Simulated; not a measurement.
# ThF2 (CdCl2 type): equation of state, part 3 of 4

Aim: the bulk modulus of ThF2 (CdCl2 type) from energies at several volumes around the relaxed one, with shape and atoms relaxed at each. The cell was built by placing the elements on the sites of a structure type; the runs don't test whether it is the stable form.

DFT PBEsol, scalar-relativistic, plane waves, PAW.

## (4) Volume × 0.960

File input.yaml:

```yaml
crystal:
  lattice:
    - [1.6531926249, 0.954471207, 5.3814225241]
    - [-1.6531926249, 0.954471207, 5.3814225241]
    - [0.0, -1.908942414, 5.3814225241]
  atoms:
    - { symbol: Th, position: [0.0, 0.0, 0.0] }
    - { symbol: F, position: [0.2369965133, 0.2369965133, 0.2369965133] }
    - { symbol: F, position: [0.7630034867, 0.7630034867, 0.7630034867] }
basis:
  ecutwfc: 420
  ecutrho_ratio: 4
kpoints:
  mp_grid: { grid: [12, 12, 12] }
hamiltonian:
  xc: pbesol
scf:
  occupations: { method: gaussian, width: 0.05 }
output:
  forces: true
  stress: true
  eigenvalues: true
relax:
  f_tol: 0.01
  max_steps: 40
  cell: { stress_tol: 0.1, fix: [volume] }
```

On the command line:

```bash
$ dft run input.yaml --threads 4 --pin off --max-ram 4096MiB --backend cpu --events-out ev --progress --plain --runs-dir out
```

Log:

```text
Warning: RAYON_NUM_THREADS=4 ignored (pool sized by the plan → 4); use --threads N
basis.fft_grid_basis auto: the FFT boxes are laid along the combinations [[1, 0, -1], [0, 1, -1], [0, 0, 1]] of the cell's own vectors, 3.306, 3.306 and 5.710 Å long. The dense box has 24×24×40 points. Along the cell's own vectors, as sized, it would have 40×40×40, 2.78 times as many. Of the 12 symmetry operations that the crystal satisfies within crystal.symmetry.tolerance (time reversal apart; of a slab, those that keep its plane) the dense box along the cell's own vectors carries 12, and the one as laid loses 8 of those. basis.fft_grid_basis: typed keeps the cell's own vectors: state it where this run's energies or levels are differenced outside the engine with another run's, or held beside a run that keeps those vectors.
Engine: dft, aarch64-unknown-linux-gnu
Pseudopotentials: kind: paw
Pseudopotential: Th, paw, valence charge 12, recommended cutoff 420 eV (normal), Th.paw
Pseudopotential: F, paw, valence charge 7, recommended cutoff 420 eV (normal), F.paw
Functional definition: PBEsol
  exchange = pbesol_x
  correlation = pbesol_c
Crystal: 3 atoms, lattice volume = 50.949 Å³
Basis set: ecut = 420 eV, 1031 PW (Γ), FFT grids on a1−a3, a2−a3, a3, exchange–correlation on 48×48×80 points (8 copies of the dense FFT grid, shifted against one another)
Bands: 17, of which v1, the nominal top of the filled ones, is band 13 counted from 1 (12 counted from 0)
Symmetry: 12 space group operations
Space group: R-3m (ITA 166), of the structure as read, at distance tolerance 3.7e-5 Å
k-points: 189 of 1728
Non-local potential: Th, projectors of the file, l = 0: 3, l = 1: 2, l = 2: 2, l = 3: 3
Non-local potential: F, projectors of the file, l = 0: 2, l = 1: 2, l = 2: 1
PAW form: soft (Blöchl's): semilocal exchange-correlation on the pseudo side does not see the compensation charge
PAW frozen core: Th, regenerated for the run's functional, and the local potential with it (the file was generated under x = pbe(κ = 0.804, μ = 0.2195149727645171), c = pbe(β = 0.06672455060314922))
PAW frozen core: F, regenerated for the run's functional, and the local potential with it (the file was generated under x = pbe(κ = 0.804, μ = 0.2195149727645171), c = pbe(β = 0.06672455060314922))
PAW one-centre angular grid: Th, 590 points (default); XC on 64 Gauss nodes
PAW one-centre angular grid: F, 110 points (default); XC on 64 Gauss nodes
Initial density: superposition of atomic densities (neutral atoms: chi_scale 0, normalization atom), corrected by the library's trained network
Initial wavefunctions: pseudopotential atomic-orbital guess
Functional: x = pbesol(κ = 0.804, μ = 0.12345679012345678), c = pbesol(β = 0.046)
SCF iter   1: F=—  HF=-14660.230776 eV  |F-HF|=—  |Δ(HF+E_count)|=         —  Δρ=1.18e-2  dr2=3.76e-2  ethr=1.77e-3  ⟨swp⟩=4.6  Hψ=15636  notcnv=0
preconditioner: auto → LDOS  [metal: Δε(μ)=0.006 eV  Ē_g=13.906 eV  σ=0.050 eV  W_gap=0.06  n_scr=16 (ndim 8)  ℏωp=25.5 eV  f_vac=0.103  D(μ)=1.54/eV (n_scr^D=16)  β→1.0]
SCF iter   2: F=—  HF=-14660.234531 eV  |F-HF|=—  |Δ(HF+E_count)|=   3.75e-3  Δρ=1.09e-2  dr2=3.41e-2  ethr=1.45e-4  ⟨swp⟩=2.0  Hψ=7874  notcnv=0  defer=3
SCF iter   3: F=—  HF=-14660.225634 eV  |F-HF|=—  |Δ(HF+E_count)|=   8.90e-3  Δρ=2.92e-3  dr2=2.30e-3  ethr=1.31e-4  ⟨swp⟩=2.1  Hψ=6257  notcnv=0  defer=3
SCF iter   4: F=—  HF=-14660.225254 eV  |F-HF|=—  |Δ(HF+E_count)|=   3.80e-4  Δρ=4.12e-4  dr2=6.00e-5  ethr=8.84e-6  ⟨swp⟩=2.0  Hψ=5623  notcnv=0  defer=3
SCF iter   5: F=—  HF=-14660.225283 eV  |F-HF|=—  |Δ(HF+E_count)|=   2.91e-5  Δρ=9.02e-5  dr2=2.38e-6  ethr=2.31e-7  ⟨swp⟩=2.8  Hψ=5665  notcnv=0  defer=3
SCF iter   6: F=-14660.225285 eV  HF=-14660.225285 eV  |F-HF|=1.44e-8  |Δ(HF+E_count)|=   1.65e-6  Δρ=1.01e-5  dr2=4.69e-8  ethr=3.85e-10  ⟨swp⟩=4.4  Hψ=16487  notcnv=0
SCF 1 converged in 6 iterations: F = -14660.225285 eV  dr2 = 4.69e-8
relax step   1: F+E_penalty+E_count = -14660.22528467 eV  Δ(F+E_penalty+E_count) = +0.000e0 eV  max|allowed force component| = 2.007e-1 eV/Å  Δτ_max = 0.0000 Å  P = +2.354 GPa  Ω = 50.949 Å³  fix = [volume]  reactions: volume +2.354 GPa  (6 SCF iters, dr2 threshold 1.00e-7 eV, accepted)
Basis set: ecut = 420 eV, 1019 PW (Γ), FFT grids on a1−a3, a2−a3, a3, exchange–correlation on 48×48×80 points (8 copies of the dense FFT grid, shifted against one another)
Initial density: handed on by an earlier stage of this run
Initial wavefunctions: those handed on with the density
iter 1 solved again at ethr=8.48e-5 eV; its pass at ethr=3.10e-3 eV (dr2=2.21e-2 eV) is discarded
SCF iter   1: F=—  HF=-14660.231757 eV  |F-HF|=—  |Δ(HF+E_count)|=         —  Δρ=9.58e-3  dr2=2.19e-2  ethr=8.48e-5  ⟨swp⟩=1.1  Hψ=25933  notcnv=0
preconditioner: auto → LDOS  [metal: Δε(μ)=0.009 eV  Ē_g=13.651 eV  σ=0.050 eV  W_gap=0.10  n_scr=16 (ndim 8)  ℏωp=25.5 eV  f_vac=0.073  D(μ)=2.08/eV (n_scr^D=22)  β→1.0]
SCF iter   2: F=—  HF=-14660.224965 eV  |F-HF|=—  |Δ(HF+E_count)|=   6.79e-3  Δρ=4.77e-3  dr2=6.65e-3  ethr=8.42e-5  ⟨swp⟩=2.1  Hψ=6254  notcnv=0
SCF iter   3: F=—  HF=-14660.222484 eV  |F-HF|=—  |Δ(HF+E_count)|=   2.48e-3  Δρ=8.59e-4  dr2=1.52e-4  ethr=2.56e-5  ⟨swp⟩=2.0  Hψ=4945  notcnv=0
SCF iter   4: F=—  HF=-14660.222436 eV  |F-HF|=—  |Δ(HF+E_count)|=   4.83e-5  Δρ=2.89e-4  dr2=2.60e-5  ethr=5.84e-7  ⟨swp⟩=2.0  Hψ=5476  notcnv=0
SCF iter   5: F=—  HF=-14660.222433 eV  |F-HF|=—  |Δ(HF+E_count)|=   3.33e-6  Δρ=9.84e-5  dr2=3.26e-6  ethr=9.99e-8  ⟨swp⟩=2.0  Hψ=4232  notcnv=0
SCF iter   6: F=-14660.222433 eV  HF=-14660.222433 eV  |F-HF|=6.92e-8  |Δ(HF+E_count)|=   1.05e-7  Δρ=1.96e-5  dr2=1.30e-7  ethr=1.15e-9  ⟨swp⟩=4.3  Hψ=15036  notcnv=0
the search or the solves at the SCF's close seem to have found levels that the self-consistency loop had missed (the run counts 1). By its estimate they hold under 1e-12 electrons; where the run keeps them, the occupations were computed again with them
SCF 2 converged in 6 iterations: F = -14660.222433 eV  dr2 = 1.30e-7
relax step   2: F+E_penalty+E_count = -14660.22243256 eV  Δ(F+E_penalty+E_count) = +2.852e-3 eV  max|allowed force component| = 3.199e-1 eV/Å  Δτ_max = 0.0586 Å  P = -1.139 GPa  Ω = 50.949 Å³  fix = [volume]  (6 SCF iters, dr2 threshold 3.00e-7 eV, rejected (line search))
iter 1 solved again at ethr=3.37e-5 eV; its pass at ethr=3.10e-3 eV (dr2=8.77e-3 eV) is discarded
SCF iter   1: F=—  HF=-14660.234887 eV  |F-HF|=—  |Δ(HF+E_count)|=         —  Δρ=5.99e-3  dr2=8.60e-3  ethr=3.37e-5  ⟨swp⟩=1.1  Hψ=25426  notcnv=0
preconditioner: auto → LDOS  [metal: Δε(μ)=0.006 eV  Ē_g=13.788 eV  σ=0.050 eV  W_gap=0.07  n_scr=16 (ndim 8)  ℏωp=25.5 eV  f_vac=0.091  D(μ)=1.68/eV (n_scr^D=16)  β→1.0]
SCF iter   2: F=—  HF=-14660.232016 eV  |F-HF|=—  |Δ(HF+E_count)|=   2.87e-3  Δρ=2.67e-3  dr2=2.02e-3  ethr=3.31e-5  ⟨swp⟩=2.0  Hψ=6239  notcnv=0
SCF iter   3: F=—  HF=-14660.231102 eV  |F-HF|=—  |Δ(HF+E_count)|=   9.15e-4  Δρ=2.50e-4  dr2=8.12e-6  ethr=7.78e-6  ⟨swp⟩=2.0  Hψ=4776  notcnv=0
SCF iter   4: F=—  HF=-14660.231111 eV  |F-HF|=—  |Δ(HF+E_count)|=   9.62e-6  Δρ=1.60e-4  dr2=7.69e-6  ethr=3.12e-8  ⟨swp⟩=2.0  Hψ=5492  notcnv=0
SCF iter   5: F=—  HF=-14660.231110 eV  |F-HF|=—  |Δ(HF+E_count)|=   1.53e-6  Δρ=2.59e-5  dr2=1.80e-7  ethr=2.96e-8  ⟨swp⟩=2.0  Hψ=5342  notcnv=0
SCF iter   6: F=—  HF=-14660.231109 eV  |F-HF|=—  |Δ(HF+E_count)|=   8.97e-7  Δρ=5.76e-6  dr2=8.83e-9  ethr=6.92e-10  ⟨swp⟩=2.0  Hψ=4549  notcnv=0
SCF iter   7: F=—  HF=-14660.231109 eV  |F-HF|=—  |Δ(HF+E_count)|=   2.88e-9  Δρ=1.06e-6  dr2=2.70e-10  ethr=3.40e-11  ⟨swp⟩=2.4  Hψ=5040  notcnv=0
SCF iter   8: F=-14660.231109 eV  HF=-14660.231109 eV  |F-HF|=5.46e-12  |Δ(HF+E_count)|=  1.35e-10  Δρ=1.52e-7  dr2=6.11e-12  ethr=1.00e-12  ⟨swp⟩=5.1  Hψ=13125  notcnv=0
SCF 3 converged in 8 iterations: F = -14660.231109 eV  dr2 = 6.11e-12
relax step   3: F+E_penalty+E_count = -14660.23110876 eV  Δ(F+E_penalty+E_count) = -5.824e-3 eV  max|allowed force component| = 2.617e-2 eV/Å  Δτ_max = 0.0217 Å  P = +0.975 GPa  Ω = 50.949 Å³  fix = [volume]  reactions: volume +0.975 GPa  (8 SCF iters, accepted)
[... 10 lines left out ...]
relax step   4: F+E_penalty+E_count = -14660.23190443 eV  Δ(F+E_penalty+E_count) = -7.957e-4 eV  max|allowed force component| = 1.454e-2 eV/Å  Δτ_max = 0.0086 Å  P = +0.399 GPa  Ω = 50.949 Å³  energy of the carried Pulay correction = +5.171e-17 eV  fix = [volume]  reactions: volume +0.399 GPa  (6 SCF iters, dr2 threshold 3.00e-7 eV, accepted)
[... 8 lines left out ...]
relax step   5: F+E_penalty+E_count = -14660.23194757 eV  Δ(F+E_penalty+E_count) = -4.313e-5 eV  max|allowed force component| = 4.663e-4 eV/Å  Δτ_max = 0.0002 Å  P = +0.397 GPa  Ω = 50.949 Å³  energy of the carried Pulay correction = +1.034e-16 eV  fix = [volume]  reactions: volume +0.397 GPa  (5 SCF iters, dr2 threshold 4.46e-8 eV, accepted)
[... 10 lines left out ...]
relax step   6: F+E_penalty+E_count = -14660.23238357 eV  Δ(F+E_penalty+E_count) = -4.360e-4 eV  max|allowed force component| = 1.957e-4 eV/Å  Δτ_max = 0.0000 Å  P = +0.409 GPa  Ω = 50.949 Å³  fix = [volume]  reactions: volume +0.409 GPa  stress off target by 1.12e-1 GPa on what of the cell is left free  SCF on the basis re-selected at this cell (its energy is not comparable with the rows above)  (6 SCF iters)
[... 9 lines left out ...]
relax step   7: F+E_penalty+E_count = -14660.23242233 eV  Δ(F+E_penalty+E_count) = -3.876e-5 eV  max|allowed force component| = 3.224e-4 eV/Å  Δτ_max = 0.0015 Å  P = +0.307 GPa  Ω = 50.949 Å³  energy of the carried Pulay correction = -8.232e-6 eV  fix = [volume]  reactions: volume +0.307 GPa  (5 SCF iters, dr2 threshold 3.15e-8 eV, accepted)
iter 1 solved again at ethr=3.01e-8 eV; its pass at ethr=3.10e-3 eV (dr2=7.83e-6 eV) is discarded
SCF iter   1: F=—  HF=-14660.232426 eV  |F-HF|=—  |Δ(HF+E_count)|=         —  Δρ=1.96e-5  dr2=3.02e-8  ethr=3.01e-8  ⟨swp⟩=4.5  Hψ=27476  notcnv=0
preconditioner: auto → LDOS  [metal: Δε(μ)=0.005 eV  Ē_g=13.779 eV  σ=0.050 eV  W_gap=0.05  n_scr=16 (ndim 8)  ℏωp=25.5 eV  f_vac=0.082  D(μ)=1.61/eV (n_scr^D=16)  β→1.0]
SCF iter   2: F=—  HF=-14660.232426 eV  |F-HF|=—  |Δ(HF+E_count)|=   5.84e-7  Δρ=9.42e-6  dr2=2.56e-8  ethr=1.16e-10  ⟨swp⟩=2.5  Hψ=5965  notcnv=0
SCF iter   3: F=—  HF=-14660.232426 eV  |F-HF|=—  |Δ(HF+E_count)|=   1.16e-8  Δρ=2.99e-6  dr2=2.38e-9  ethr=9.85e-11  ⟨swp⟩=2.0  Hψ=5475  notcnv=0
SCF iter   4: F=-14660.232426 eV  HF=-14660.232426 eV  |F-HF|=1.71e-10  |Δ(HF+E_count)|=   4.88e-9  Δρ=5.65e-7  dr2=8.84e-11  ethr=1.00e-12  ⟨swp⟩=5.5  Hψ=16742  notcnv=0
SCF 8 converged in 4 iterations: F = -14660.232426 eV  dr2 = 8.84e-11
relax step   8: F+E_penalty+E_count = -14660.23242589 eV  Δ(F+E_penalty+E_count) = -3.559e-6 eV  max|allowed force component| = 3.571e-4 eV/Å  Δτ_max = 0.0000 Å  P = +0.307 GPa  Ω = 50.949 Å³  fix = [volume]  reactions: volume +0.307 GPa  stress off target by 1.22e-2 GPa on what of the cell is left free  SCF on the basis re-selected at this cell (its energy is not comparable with the rows above)  (4 SCF iters)
basis re-selected at this cell: Δ(F+E_penalty+E_count) = -3.559e-6 eV, ΔP = +0.000 GPa vs the last step (what re-selecting the basis moved, of the pressure what is left beyond the Pulay correction that the steps carried, after the strain that the cell walked since its last selection, with what the two solves' SCF thresholds leave and, on support functions, any second-order correction that the steps lacked; it is no measure of the basis error at this ecutwfc). This SCF's stress stands 1.22e-2 GPa from its target on what of the cell is left free (relax.cell.stress_tol is 1.00e-1 GPa) and its largest allowed force component is 3.57e-4 eV/Å (relax.f_tol is 1.00e-2 eV/Å): within both
SCF converged after 4 iterations
Free energy (F): -14660.232426 eV
Harris-Foulkes:  -14660.232426 eV  (|F-HF|=1.71e-10)
Internal energy: -14660.230410 eV  (E = F + TS)
E sigma→0 (E₀):  -14660.231418 eV
Entropy (-TS):   -0.002016 eV (-0.672 meV/atom)
Fermi energy:    11.905772 eV
--- Per-component energies (eV) ---
  E_band       = -60.736105
  E_kinetic    = 641.527384
  E_local      = -1561.454818  (includes V_loc(G=0)·N_el)
  E_nonlocal   = 308.534301
  E_hartree    = 556.060891
  E_xc         = -544.262785
  E_vxc        = -382.142747  (∫ρ·V_xc dr)
  E_paw        = -12261.538642  (= ΣΔE_a)
  E_vpaw       = -179.325784  (= ΣTr[D̂ρ^β])
  E_aug_tail   = 0.004051  (compensation charges beyond the density's cutoff)
  E_ewald      = -1799.323006
  E_core_change = 0.222214  (= ΣΔE_core)
  E_smearing   = -0.002016  (= −TS)
  E_closure    = 0.000000  (closes the sum)
  Σ components = -14660.232426   (vs F -14660.232426, Δ=0.00e0)
--- Forces (eV/Å), atoms counted from 1 ---
  atom   1  Th    -0.00000000     0.00000000    -0.00000000
  atom   2  F     -0.00000000     0.00000000    -0.00035705
  atom   3  F      0.00000000    -0.00000000     0.00035705
  max |Σ_I F_I| component: 2.31e-18 eV/Å
--- Stress (GPa, compression-positive) ---
        0.313429       0.000000       0.000000
        0.000000       0.313429      -0.000000
        0.000000      -0.000000       0.295178
  P = ⅓ Tr σ = 0.3073 GPa (3.073 kbar)
--- Band table (eV; the first three rows and the last of 189) ---
  k-point 0: bands = ["-28.1615", "-13.6128", "-13.2780", "-5.3973", "-4.5614", "-4.5614", "4.0442", "4.9148", "4.9148", "5.5060", "5.5060", "5.6713", "10.9270", "12.2817", "13.5232", "14.0410", "14.0410"]
  k-point 1: bands = ["-28.1373", "-13.5934", "-13.2931", "-5.4305", "-4.7844", "-4.6232", "4.1902", "4.9033", "4.9145", "5.4020", "5.5239", "5.6766", "11.1985", "12.0775", "13.6275", "13.8516", "14.0500"]
  k-point 2: bands = ["-28.0704", "-13.5400", "-13.3380", "-5.5532", "-5.2993", "-4.7870", "4.3538", "4.8980", "5.0042", "5.2194", "5.5808", "5.6617", "11.4732", "12.0260", "13.6174", "13.8171", "14.1242"]
  k-point 188: bands = ["-28.1607", "-13.8117", "-13.0733", "-5.3728", "-4.5638", "-4.5638", "4.6265", "4.8233", "5.0646", "5.0646", "5.3576", "5.3576", "11.1280", "12.2504", "14.1096", "14.1096", "14.1773"]
--- Relaxed structure (6 steps of the walk, 5 accepted, 2 SCFs on fresh bases) ---
  F+E_penalty+E_count = -14660.23242589 eV   max|allowed force component| = 3.571e-4 eV/Å   (the final SCF, on the basis selected at the relaxed cell)
  cell:  # Å, volume = 50.9489 Å³
    - [1.6665776772021657, 0.9621990705580916, 5.2953282874761385]
    - [-1.6665776772021657, 0.9621990705580916, 5.2953282874761385]
    - [-4.3887640098410245e-34, -1.9243981411161832, 5.2953282874761385]
  atoms:
    - { symbol: Th, position: [6.883602627501068e-20, 6.883602627501026e-20, 6.883602627501042e-20] }
    - { symbol: F, position: [0.2350101717452672, 0.2350101717452672, 0.2350101717452672] }
    - { symbol: F, position: [0.7649898282547327, 0.7649898282547327, 0.7649898282547327] }
```

It took 22 s on 4 threads of Arm Neoverse V1, shared host; peak memory 0.48 GiB.

Step by step:

```tsv
step	energy from step 1 (meV/atom)	largest force component (eV/Å)	pressure (GPa)	volume (Å³/atom)
1	0.0	0.201	2.35	16.983
2	1.0	0.320	-1.14	16.983
3	-1.9	0.026	0.98	16.983
4	-2.2	0.015	0.40	16.983
5	-2.2	0.000	0.40	16.983
6	-2.4	0.000	0.41	16.983
7	-2.4	0.000	0.31	16.983
8	-2.4	0.000	0.31	16.983
```

Step 1 is the start. Step 2 was tried and not accepted. Step 6 repeats a cell on a basis chosen anew, so the energy can jump there without a move. Step 8 repeats the geometry before it on a plane-wave basis chosen anew for the final cell, which leaves the energy as it was. The run keeps the 12 symmetry operations that it found, so it can't reach a distortion that breaks them.

Read off: volume 16.983 Å³/atom, pressure 0.31 GPa, metallic.

[end of part 3 of 4]
